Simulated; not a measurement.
# C3H5BClF: molecular dynamics

Purpose: to follow the molecule's vibrations and see whether its bonds hold. The start is relaxed first. Runs: 150 steps of 0.5 fs at constant energy, with velocities drawn for 1500 K; 150 steps of 0.25 fs at constant energy, with velocities drawn for 500 K. SMILES of the start: C=C(C)B(F)Cl.

Method: UKS BLYP-D4/6-31G.

## (1) The system as given

Bond lengths: C1–C2 1.362 Å, C2–C3 1.478 Å, C2–B4 1.557 Å, B4–F5 1.502 Å, B4–Cl6 1.843 Å, C1–H7 1.034 Å, C1–H8 1.109 Å, C3–H9 1.142 Å, C3–H10 1.132 Å, C3–H11 1.126 Å. Angles (14 of 15 angles, heavy atoms first): C1–C2–C3 118.3°, C1–C2–B4 124.0°, C3–C2–B4 117.7°, C2–B4–F5 118.4°, C2–B4–Cl6 123.7°, F5–B4–Cl6 117.5°, C2–C1–H7 123.3°, C2–C1–H8 115.8°, C2–C3–H9 113.1°, C2–C3–H10 111.9°, C2–C3–H11 113.6°, H7–C1–H8 120.9°, H9–C3–H10 105.7°, H9–C3–H11 106.2°.

Structure file:

```xyz
11

C    -0.2548   -1.2678   -0.8656
C    -0.0785   -0.1204   -0.1535
C     0.8200   -0.1558    1.0189
B    -0.7272    1.2451   -0.5267
F    -1.6991    1.2864   -1.6710
Cl   -0.5319    2.7778    0.4783
H     0.2069   -2.1611   -0.6262
H    -0.9376   -1.1950   -1.7369
H     0.2803    0.0496    2.0047
H     1.6371    0.6249    0.9482
H     1.3502   -1.1408    1.1504
```

## (2) Relaxing the start

Input file input.yaml:

```yaml
crystal:
  periodic: [false, false, false]
  atoms:
    - { symbol: C, position_ang: [-0.2548, -1.2678, -0.8656] }
    - { symbol: C, position_ang: [-0.0785, -0.1204, -0.1535] }
    - { symbol: C, position_ang: [0.82, -0.1558, 1.0189] }
    - { symbol: B, position_ang: [-0.7272, 1.2451, -0.5267] }
    - { symbol: F, position_ang: [-1.6991, 1.2864, -1.671] }
    - { symbol: Cl, position_ang: [-0.5319, 2.7778, 0.4783] }
    - { symbol: H, position_ang: [0.2069, -2.1611, -0.6262] }
    - { symbol: H, position_ang: [-0.9376, -1.195, -1.7369] }
    - { symbol: H, position_ang: [0.2803, 0.0496, 2.0047] }
    - { symbol: H, position_ang: [1.6371, 0.6249, 0.9482] }
    - { symbol: H, position_ang: [1.3502, -1.1408, 1.1504] }
magnetization:
  spin_polarized: true
basis:
  gaussian: { orbitals: "6-31G" }
hamiltonian:
  xc: blyp
  dispersion: d4
relax:
  f_tol: 0.02
  max_steps: 40
```

On the command line:

```
> dft run input.yaml --threads 2 --pin off --max-ram 3072MiB --backend cpu --events-out ev --progress --plain --runs-dir out
```

The program printed, shortened:

```text
Warning: RAYON_NUM_THREADS=2 ignored (pool sized by the plan → 2); use --threads N
[...]
Functional definition: BLYP
[...]
952 factors; integrals over basis functions are off by at most 2.0e-4 eV
[...]
mean field -19105.58119511 eV, -702.1171586921 hartree, gradient 4.8e-5 eV, S^2 0.000000; 0 other end points of the search recorded, 0 dependent functions left out
[...]
reference -19105.58148152 eV, -702.1171692175 hartree; 27, 27 occupied and 41, 41 virtual orbitals, 952 factors
relax step   1: F+E_penalty+E_count = -19106.12070354 eV  Δ(F+E_penalty+E_count) = +0.000e0 eV  max|allowed force component| = 2.870e0 eV/Å  Δτ_max = 0.0000 Å  (30 SCF iters, accepted)
[...]
relax step   4: F+E_penalty+E_count = -19106.54603014 eV  Δ(F+E_penalty+E_count) = -8.004e-2 eV  max|allowed force component| = 1.071e0 eV/Å  Δτ_max = 0.1949 Å  (30 SCF iters, accepted)
[...]
relax step   7: F+E_penalty+E_count = -19106.59976263 eV  Δ(F+E_penalty+E_count) = -4.001e-3 eV  max|allowed force component| = 8.170e-2 eV/Å  Δτ_max = 0.0293 Å  (28 SCF iters, accepted)
[...]
relax step  10: F+E_penalty+E_count = -19106.60227374 eV  Δ(F+E_penalty+E_count) = +5.990e-4 eV  max|allowed force component| = 1.217e-1 eV/Å  Δτ_max = 0.0675 Å  (27 SCF iters, rejected (line search))
[...]
relax step  11: F+E_penalty+E_count = -19106.60379205 eV  Δ(F+E_penalty+E_count) = -9.194e-4 eV  max|allowed force component| = 1.122e-2 eV/Å  Δτ_max = 0.0337 Å  (28 SCF iters, accepted)
[...]
relax step  12: F+E_penalty+E_count = -19106.60395569 eV  Δ(F+E_penalty+E_count) = -1.636e-4 eV  max|allowed force component| = 1.515e-2 eV/Å  Δτ_max = 0.0258 Å  (28 SCF iters, accepted)
952 factors; integrals over basis functions are off by at most 2.0e-4 eV
mean field -19106.06253687 eV, -702.1348476756 hartree, gradient 6.6e-5 eV, S^2 0.000000; 1 other end points of the search recorded, 0 dependent functions left out
[...]
reference -19106.06282310 eV, -702.1348581943 hartree; 27, 27 occupied and 41, 41 virtual orbitals, 952 factors
Total energy: -19106.60424192 eV, -702.1547549691 hartree
Atom 0 at    -0.288388    -1.214151    -0.903701 Å, force     0.001944     0.001882    -0.009586 eV/Å
Atom 1 at    -0.064466    -0.109702    -0.136746 Å, force    -0.011175    -0.004584    -0.012721 eV/Å
Atom 2 at     0.867086    -0.146094     1.067533 Å, force     0.012210     0.002253     0.015149 eV/Å
Atom 3 at    -0.791796     1.198357    -0.524280 Å, force    -0.008559     0.004843    -0.008137 eV/Å
Atom 4 at    -1.639078     1.267365    -1.607142 Å, force     0.011048    -0.002907     0.013934 eV/Å
Atom 5 at    -0.581038     2.746342     0.424498 Å, force    -0.001016    -0.002339    -0.002770 eV/Å
Atom 6 at     0.192330    -2.174967    -0.689984 Å, force    -0.002278     0.005091     0.003242 eV/Å
Atom 7 at    -0.957431    -1.188976    -1.767804 Å, force     0.000834    -0.001998     0.002189 eV/Å
Atom 8 at     0.329766     0.122492     1.994034 Å, force    -0.000923     0.000056     0.002528 eV/Å
Atom 9 at     1.685796     0.586993     0.961094 Å, force     0.000088     0.001450    -0.003852 eV/Å
Atom 10 at     1.312618    -1.144759     1.203098 Å, force    -0.002174    -0.003747     0.000024 eV/Å
Dipole moment:     0.216674    -0.511575     0.063376 e Å
```

Wall time 59 s (2 threads of Arm Neoverse N1, shared host); peak memory 0.2 GiB.

The steps of the relaxation:

```csv
step,energy from step 1 (eV),largest force component (eV/Å)
1,0.0000,2.8704
2,-0.1608,3.0316
3,-0.3453,1.1707
4,-0.4253,1.0712
5,-0.4601,0.5363
6,-0.4751,0.2440
7,-0.4791,0.0817
8,-0.4806,0.0736
9,-0.4822,0.0543
10x,-0.4816,0.1217
11,-0.4831,0.0112
12,-0.4833,0.0151
```

Step 1 is the start. 1 step was tried and not accepted (marked x).

After: Bond lengths: C1–C2 1.363 Å, C2–C3 1.523 Å, C2–B4 1.546 Å, B4–F5 1.377 Å, B4–Cl6 1.828 Å, C1–H7 1.095 Å, C1–H8 1.093 Å, C3–H9 1.104 Å, C3–H10 1.104 Å, C3–H11 1.102 Å. Angles (14 of 15 angles, heavy atoms first): C1–C2–C3 121.7°, C1–C2–B4 117.9°, C3–C2–B4 120.4°, C2–B4–F5 121.9°, C2–B4–Cl6 122.2°, F5–B4–Cl6 115.9°, C2–C1–H7 121.9°, C2–C1–H8 121.8°, C2–C3–H9 111.1°, C2–C3–H10 111.2°, C2–C3–H11 111.5°, H7–C1–H8 116.3°, H9–C3–H10 106.3°, H9–C3–H11 108.3°.

## (3) Run 1

150 steps of 0.5 fs at constant energy, with velocities drawn for 1500 K, from the relaxed start.

Input file input.yaml:

```yaml
crystal:
  periodic: [false, false, false]
  atoms:
    - { symbol: C, position_ang: [-0.288388, -1.214151, -0.903701] }
    - { symbol: C, position_ang: [-0.064466, -0.109702, -0.136746] }
    - { symbol: C, position_ang: [0.867086, -0.146094, 1.067533] }
    - { symbol: B, position_ang: [-0.791796, 1.198357, -0.52428] }
    - { symbol: F, position_ang: [-1.639078, 1.267365, -1.607142] }
    - { symbol: Cl, position_ang: [-0.581038, 2.746342, 0.424498] }
    - { symbol: H, position_ang: [0.19233, -2.174967, -0.689984] }
    - { symbol: H, position_ang: [-0.957431, -1.188976, -1.767804] }
    - { symbol: H, position_ang: [0.329766, 0.122492, 1.994034] }
    - { symbol: H, position_ang: [1.685796, 0.586993, 0.961094] }
    - { symbol: H, position_ang: [1.312618, -1.144759, 1.203098] }
magnetization:
  spin_polarized: true
basis:
  gaussian: { orbitals: "6-31G" }
hamiltonian:
  xc: blyp
  dispersion: d4
md:
  timestep: 0.5
  n_steps: 150
  ensemble: nve
  temperature: 1500.0
  initial_velocities: maxwell_boltzmann
  seed: 649846
```

On the command line:

```
> dft run input.yaml --threads 2 --pin off --max-ram 3072MiB --backend cpu --events-out ev --progress --plain --runs-dir out
```

The program printed, shortened:

```text
Warning: RAYON_NUM_THREADS=2 ignored (pool sized by the plan → 2); use --threads N
[...]
Functional definition: BLYP
[...]
952 factors; integrals over basis functions are off by at most 2.0e-4 eV
[...]
mean field -19106.06252576 eV, -702.1348472672 hartree, gradient 2.4e-5 eV, S^2 0.000000; 0 other end points of the search recorded, 0 dependent functions left out
[...]
reference -19106.06281178 eV, -702.1348577784 hartree; 27, 27 occupied and 41, 41 virtual orbitals, 952 factors
md step     0: t =     0.00 fs  T =  1500.0 K  F+E_penalty+E_count = -19106.60394463 eV  E_kin = 1.745010 eV  conserved = -19104.85893464 eV  (30 SCF iters)
[...]
md step    19: t =     9.50 fs  T =   632.8 K  F+E_penalty+E_count = -19105.58987651 eV  E_kin = 0.736170 eV  conserved = -19104.85370605 eV  (29 SCF iters, 3 dispersion substeps)
[...]
md step    38: t =    19.00 fs  T =   576.6 K  F+E_penalty+E_count = -19105.52466372 eV  E_kin = 0.670782 eV  conserved = -19104.85388211 eV  (28 SCF iters, 3 dispersion substeps)
[...]
md step    57: t =    28.50 fs  T =   778.3 K  F+E_penalty+E_count = -19105.76002864 eV  E_kin = 0.905449 eV  conserved = -19104.85457922 eV  (30 SCF iters, 3 dispersion substeps)
[...]
md step    74: t =    37.00 fs  T =   623.0 K  F+E_penalty+E_count = -19105.57946604 eV  E_kin = 0.724755 eV  conserved = -19104.85471081 eV  (29 SCF iters, 3 dispersion substeps)
md step    75: t =    37.50 fs  T =   604.2 K  F+E_penalty+E_count = -19105.55784261 eV  E_kin = 0.702868 eV  conserved = -19104.85497433 eV  (30 SCF iters, 3 dispersion substeps)
```

## (4) More of the same log: dynamics from the start

The log, continued, shortened:

```text
md step    76: t =    38.00 fs  T =   578.7 K  F+E_penalty+E_count = -19105.52791433 eV  E_kin = 0.673181 eV  conserved = -19104.85473356 eV  (30 SCF iters, 3 dispersion substeps)
[...]
md step    94: t =    47.00 fs  T =   809.6 K  F+E_penalty+E_count = -19105.79539161 eV  E_kin = 0.941818 eV  conserved = -19104.85357394 eV  (29 SCF iters, 3 dispersion substeps)
[...]
md step   112: t =    56.00 fs  T =   869.1 K  F+E_penalty+E_count = -19105.86798923 eV  E_kin = 1.011079 eV  conserved = -19104.85691035 eV  (29 SCF iters, 3 dispersion substeps)
[...]
md step   130: t =    65.00 fs  T =   888.9 K  F+E_penalty+E_count = -19105.88783022 eV  E_kin = 1.034041 eV  conserved = -19104.85378888 eV  (28 SCF iters, 3 dispersion substeps)
[...]
Atom 1 at    -0.180792    -0.157510    -0.160381 Å, force     2.809764    -0.806637     1.605740 eV/Å
Atom 2 at     0.891880    -0.207515     0.997394 Å, force     1.324851     2.347873    -0.597046 eV/Å
Atom 3 at    -0.870095     1.091372    -0.448983 Å, force     0.533555     3.046172     1.368321 eV/Å
Atom 4 at    -1.565417     1.414663    -1.500356 Å, force    -2.304442    -0.609244    -3.239225 eV/Å
Atom 5 at    -0.604889     2.774610     0.363294 Å, force     0.425577    -0.411070     0.971553 eV/Å
Atom 6 at     0.468317    -2.063691    -0.512015 Å, force     0.207490    -0.459572    -0.488277 eV/Å
Atom 7 at    -0.975349    -1.618349    -1.561907 Å, force    -0.049252     0.326802    -0.594619 eV/Å
Atom 8 at     0.320285    -0.534575     1.825796 Å, force    -0.390277    -1.115914     1.527051 eV/Å
Atom 9 at     1.281163     0.847283     1.405254 Å, force    -0.544993    -1.872337    -1.348046 eV/Å
Atom 10 at     1.781244    -0.886518     0.726241 Å, force    -1.223001     0.855322     0.564590 eV/Å
Dipole moment:     0.140563    -0.759356     0.050473 e Å
```

Run time: 10 min. Hardware: 2 threads of Arm Neoverse N1, shared host; peak memory 0.15 GiB.

## (5) What the atoms did

The trajectory, every 6 steps (energies from step 0):

```csv
time (fs),T (K),potential energy change (meV/atom),total energy change (meV/atom)
0.0,1500,0.0,0.00
3.0,1000,53.4,0.55
6.0,671,88.1,0.43
9.0,560,100.0,0.61
12.0,799,74.5,0.31
15.0,751,79.5,0.33
18.0,647,90.6,0.38
21.0,615,94.0,0.36
24.0,509,105.4,0.59
27.0,690,86.0,0.37
30.0,831,71.2,0.42
33.0,1031,49.7,0.13
36.0,665,88.8,0.54
39.0,519,104.3,0.46
42.0,523,103.9,0.55
45.0,858,68.2,0.22
48.0,840,70.1,0.36
51.0,828,71.5,0.42
54.0,818,72.6,0.49
57.0,755,79.2,0.45
60.0,721,82.7,0.36
63.0,791,75.4,0.41
66.0,977,55.5,0.25
69.0,701,85.1,0.55
72.0,544,101.6,0.44
75.0,489,107.3,0.42
```

time (fs), T (K) and a bar:
```
      0.0       1500 ##############################
      3.5        939 #############
      6.5        615 ####
     10.0        716 #######
     13.0        724 #######
     16.5        736 #######
     19.5        554 ##
     23.0        604 ###
     26.0        599 ###
     29.5        816 ##########
     32.5       1012 ################
     36.0        665 #####
     39.0        519 #
     42.5        577 ###
     45.5        844 ###########
     49.0        854 ###########
     52.0        811 ##########
     55.5        891 ############
     58.5        666 #####
     62.0        761 ########
     65.0        889 ############
     68.5        768 ########
     71.5        568 ##
     75.0        489
```

## (6) Positions and forces

Positions (Å) and forces (eV/Å):

```xyz
11
time_fs=9.5 T=633 dE=1.0141
C    -0.322   -1.099   -0.905    0.234   -1.648    1.442
C    -0.047    0.008   -0.161    0.227   -0.439   -1.208
C     0.834   -0.172    1.024    2.782   -0.260   -0.788
B    -0.788    1.218   -0.531   -0.218    1.471    0.035
F    -1.618    1.161   -1.602   -0.740    0.693   -0.589
Cl   -0.568    2.737    0.437   -0.280    0.474   -0.055
H     0.170   -1.904   -0.367    0.200   -1.327   -0.841
H    -1.065   -1.450   -1.631    0.160    1.079   -0.184
H     0.201   -0.104    1.837   -1.470    0.016    2.571
H     1.708    0.538    1.283   -1.138   -0.676   -0.988
H     1.218   -1.221    0.942    0.242    0.615    0.605
11
time_fs=19.0 T=577 dE=1.0793
C    -0.329   -1.106   -0.825   -1.857    0.060   -3.395
C    -0.006    0.068   -0.230    0.814   -2.748    2.404
C     0.806   -0.221    1.045    3.998    1.599   -1.375
B    -0.798    1.321   -0.543    0.400   -1.959   -0.761
F    -1.628    1.087   -1.620   -0.731    1.688   -0.168
Cl   -0.560    2.741    0.449   -0.381    1.473    0.293
H     0.105   -2.117   -0.727   -0.025    0.536    0.532
H    -1.103   -1.012   -1.667    1.009   -0.623    0.886
H     0.208   -0.347    1.893   -1.344    0.502    1.786
H     1.613    0.649    1.177   -1.447   -1.657    0.330
H     1.380   -1.214    1.030   -0.436    1.128   -0.533
11
time_fs=28.0 T=753 dE=0.8729
C    -0.384   -1.117   -0.872    0.529   -0.189   -1.976
C     0.068   -0.035   -0.173   -2.607    1.100   -0.607
C     0.840   -0.218    1.073    1.405    1.625    1.860
B    -0.781    1.310   -0.594    1.271   -2.530    0.743
F    -1.666    1.083   -1.644    0.059    1.566    0.426
Cl   -0.562    2.773    0.464   -0.471    0.267   -0.555
H     0.054   -2.151   -0.800   -0.625    0.767    0.239
H    -1.033   -0.869   -1.770    0.602   -0.974    0.993
H     0.163   -0.259    2.011    0.716   -0.747   -1.209
H     1.467    0.705    1.388   -0.464   -1.068   -0.843
H     1.539   -1.072    0.895   -0.415    0.183    0.929
11
time_fs=37.5 T=604 dE=1.0461
C    -0.390   -1.118   -0.982    0.471   -2.565    1.540
C     0.007   -0.101   -0.141    0.722   -0.176   -0.820
C     0.930   -0.166    1.135   -3.245   -2.102    0.491
B    -0.694    1.137   -0.609   -1.974    2.788   -0.020
F    -1.698    1.144   -1.647    1.674    0.366    1.455
Cl   -0.575    2.811    0.468   -0.118   -1.428   -1.179
H    -0.162   -2.163   -0.632    0.231    0.518   -0.548
H    -1.060   -1.153   -1.867    0.393    0.857    0.584
H     0.158   -0.555    1.978    1.483    1.516   -1.048
H     1.435    0.765    1.358   -0.164    0.413    0.251
H     1.622   -1.007    1.176    0.528   -0.186   -0.706
11
time_fs=47.0 T=810 dE=0.8086
C    -0.351   -1.220   -0.987    0.055    0.028    1.224
C    -0.031   -0.172   -0.166    1.125    0.200    1.184
C     0.935   -0.187    1.153   -4.026   -1.254   -0.123
B    -0.727    1.140   -0.607   -0.041    1.493    1.579
F    -1.666    1.224   -1.594    0.140    0.016   -0.245
Cl   -0.590    2.819    0.444    0.049   -1.452   -0.909
H    -0.130   -2.271   -0.730    0.148    0.295   -0.438
H    -0.999   -0.961   -1.817   -0.118   -0.635   -0.439
H     0.321   -0.344    2.159    0.924   -0.437   -1.893
H     1.243    0.784    1.300    1.160    2.741    0.087
H     1.786   -0.823    1.058    0.585   -0.995   -0.026
11
time_fs=56.0 T=869 dE=0.7360
C    -0.319   -1.312   -0.938    0.934    1.631    0.451
C    -0.005   -0.233   -0.132   -2.200    1.212   -0.688
C     0.865   -0.175    1.093    0.508   -0.706   -0.722
B    -0.774    1.254   -0.507    1.118   -2.767    0.589
F    -1.627    1.302   -1.552   -0.554   -0.062   -0.849
Cl   -0.604    2.796    0.403    0.272    0.249    0.383
H     0.084   -2.312   -1.006    0.449   -0.456    0.945
H    -0.875   -1.110   -1.818   -1.066    0.350   -0.948
H     0.464   -0.471    2.064   -0.509   -0.121    0.076
H     1.208    0.827    1.146    0.455    1.407    0.633
H     1.764   -0.749    0.909    0.593   -0.736    0.129
11
time_fs=65.5 T=935 dE=0.6614
C    -0.261   -1.331   -0.916    0.649    1.649    1.284
C    -0.100   -0.207   -0.132    0.064    0.679   -0.642
C     0.865   -0.167    1.010    2.388    0.551   -0.667
B    -0.765    1.188   -0.381   -1.699   -0.897   -3.009
F    -1.603    1.378   -1.534    0.603   -0.949    0.802
Cl   -0.612    2.778    0.368    0.633    0.782    1.299
H     0.385   -2.187   -0.735   -0.061   -0.369   -0.075
H    -0.947   -1.332   -1.724   -0.752   -0.208   -0.885
H     0.368   -0.570    1.824   -1.253   -0.634    2.532
H     1.236    0.878    1.283   -0.321   -1.197   -0.352
H     1.738   -0.868    0.901   -0.251    0.592   -0.286
11
time_fs=75.0 T=489 dE=1.1803
C    -0.199   -1.287   -0.881   -0.789   -1.301    0.230
C    -0.181   -0.158   -0.160    2.810   -0.807    1.606
C     0.892   -0.207    0.997    1.325    2.348   -0.597
B    -0.870    1.091   -0.449    0.534    3.046    1.368
F    -1.565    1.415   -1.500   -2.304   -0.609   -3.239
Cl   -0.605    2.775    0.363    0.426   -0.411    0.972
H     0.468   -2.064   -0.512    0.207   -0.460   -0.488
H    -0.975   -1.618   -1.562   -0.049    0.327   -0.595
H     0.320   -0.535    1.826   -0.390   -1.116    1.527
H     1.281    0.847    1.405   -0.545   -1.872   -1.348
H     1.781   -0.886    0.726   -1.223    0.855    0.565
```

On run 1: The temperature starts at 1500 K and averages 729 K in the second half, where it ranges from 472 to 998 K. About half is expected from a start at a minimum: kinetic energy passes into potential energy until both shares match. The total energy strays from its start by at most 0.65 meV/atom, 0.8 % of the mean kinetic energy, which is good for a step of 0.5 fs. No bond forms or breaks.

## (7) Run 2

150 steps of 0.25 fs at constant energy, with velocities drawn for 500 K, starting from the last frame of an earlier run, with new velocities. H is given a mass of 2.014 u.

Input file input.yaml:

```yaml
crystal:
  periodic: [false, false, false]
  atoms:
    - { symbol: C, position_ang: [-0.198739, -1.286731, -0.881314] }
    - { symbol: C, position_ang: [-0.180792, -0.15751, -0.160381] }
    - { symbol: C, position_ang: [0.89188, -0.207515, 0.997394] }
    - { symbol: B, position_ang: [-0.870095, 1.091372, -0.448983] }
    - { symbol: F, position_ang: [-1.565417, 1.414663, -1.500356] }
    - { symbol: Cl, position_ang: [-0.604889, 2.77461, 0.363294] }
    - { symbol: H, position_ang: [0.468317, -2.063691, -0.512015] }
    - { symbol: H, position_ang: [-0.975349, -1.618349, -1.561907] }
    - { symbol: H, position_ang: [0.320285, -0.534575, 1.825796] }
    - { symbol: H, position_ang: [1.281163, 0.847283, 1.405254] }
    - { symbol: H, position_ang: [1.781244, -0.886518, 0.726241] }
magnetization:
  spin_polarized: true
basis:
  gaussian: { orbitals: "6-31G" }
hamiltonian:
  xc: blyp
  dispersion: d4
md:
  timestep: 0.25
  n_steps: 150
  ensemble: nve
  temperature: 500.0
  initial_velocities: maxwell_boltzmann
  seed: 996746
  masses: [{ species: H, mass: 2.014 }]
```

On the command line:

```
> dft run input.yaml --threads 2 --pin off --max-ram 3072MiB --backend cpu --events-out ev --progress --plain --runs-dir out
```

The program printed, shortened:

```text
Warning: RAYON_NUM_THREADS=2 ignored (pool sized by the plan → 2); use --threads N
[...]
Functional definition: BLYP
[...]
953 factors; integrals over basis functions are off by at most 1.9e-4 eV
[...]
mean field -19104.88309440 eV, -702.0915039644 hartree, gradient 1.3e-5 eV, S^2 0.000000; 0 other end points of the search recorded, 0 dependent functions left out
[...]
reference -19104.88338513 eV, -702.0915146485 hartree; 27, 27 occupied and 41, 41 virtual orbitals, 953 factors
md step     0: t =     0.00 fs  T =   500.0 K  F+E_penalty+E_count = -19105.42370557 eV  E_kin = 0.581670 eV  conserved = -19104.84203558 eV  (29 SCF iters)
[...]
md step    18: t =     4.50 fs  T =   573.7 K  F+E_penalty+E_count = -19105.50964138 eV  E_kin = 0.667413 eV  conserved = -19104.84222822 eV  (28 SCF iters)
[...]
md step    36: t =     9.00 fs  T =   788.5 K  F+E_penalty+E_count = -19105.75978484 eV  E_kin = 0.917281 eV  conserved = -19104.84250365 eV  (31 SCF iters)
[...]
md step    54: t =    13.50 fs  T =   648.6 K  F+E_penalty+E_count = -19105.59647012 eV  E_kin = 0.754485 eV  conserved = -19104.84198503 eV  (27 SCF iters)
[...]
md step    72: t =    18.00 fs  T =   869.4 K  F+E_penalty+E_count = -19105.85388148 eV  E_kin = 1.011385 eV  conserved = -19104.84249617 eV  (30 SCF iters)
md step    73: t =    18.25 fs  T =   867.4 K  F+E_penalty+E_count = -19105.85164343 eV  E_kin = 1.009128 eV  conserved = -19104.84251566 eV  (29 SCF iters)
md step    74: t =    18.50 fs  T =   861.1 K  F+E_penalty+E_count = -19105.84424862 eV  E_kin = 1.001731 eV  conserved = -19104.84251810 eV  (30 SCF iters)
```

(Continued in part 2 of 2.)
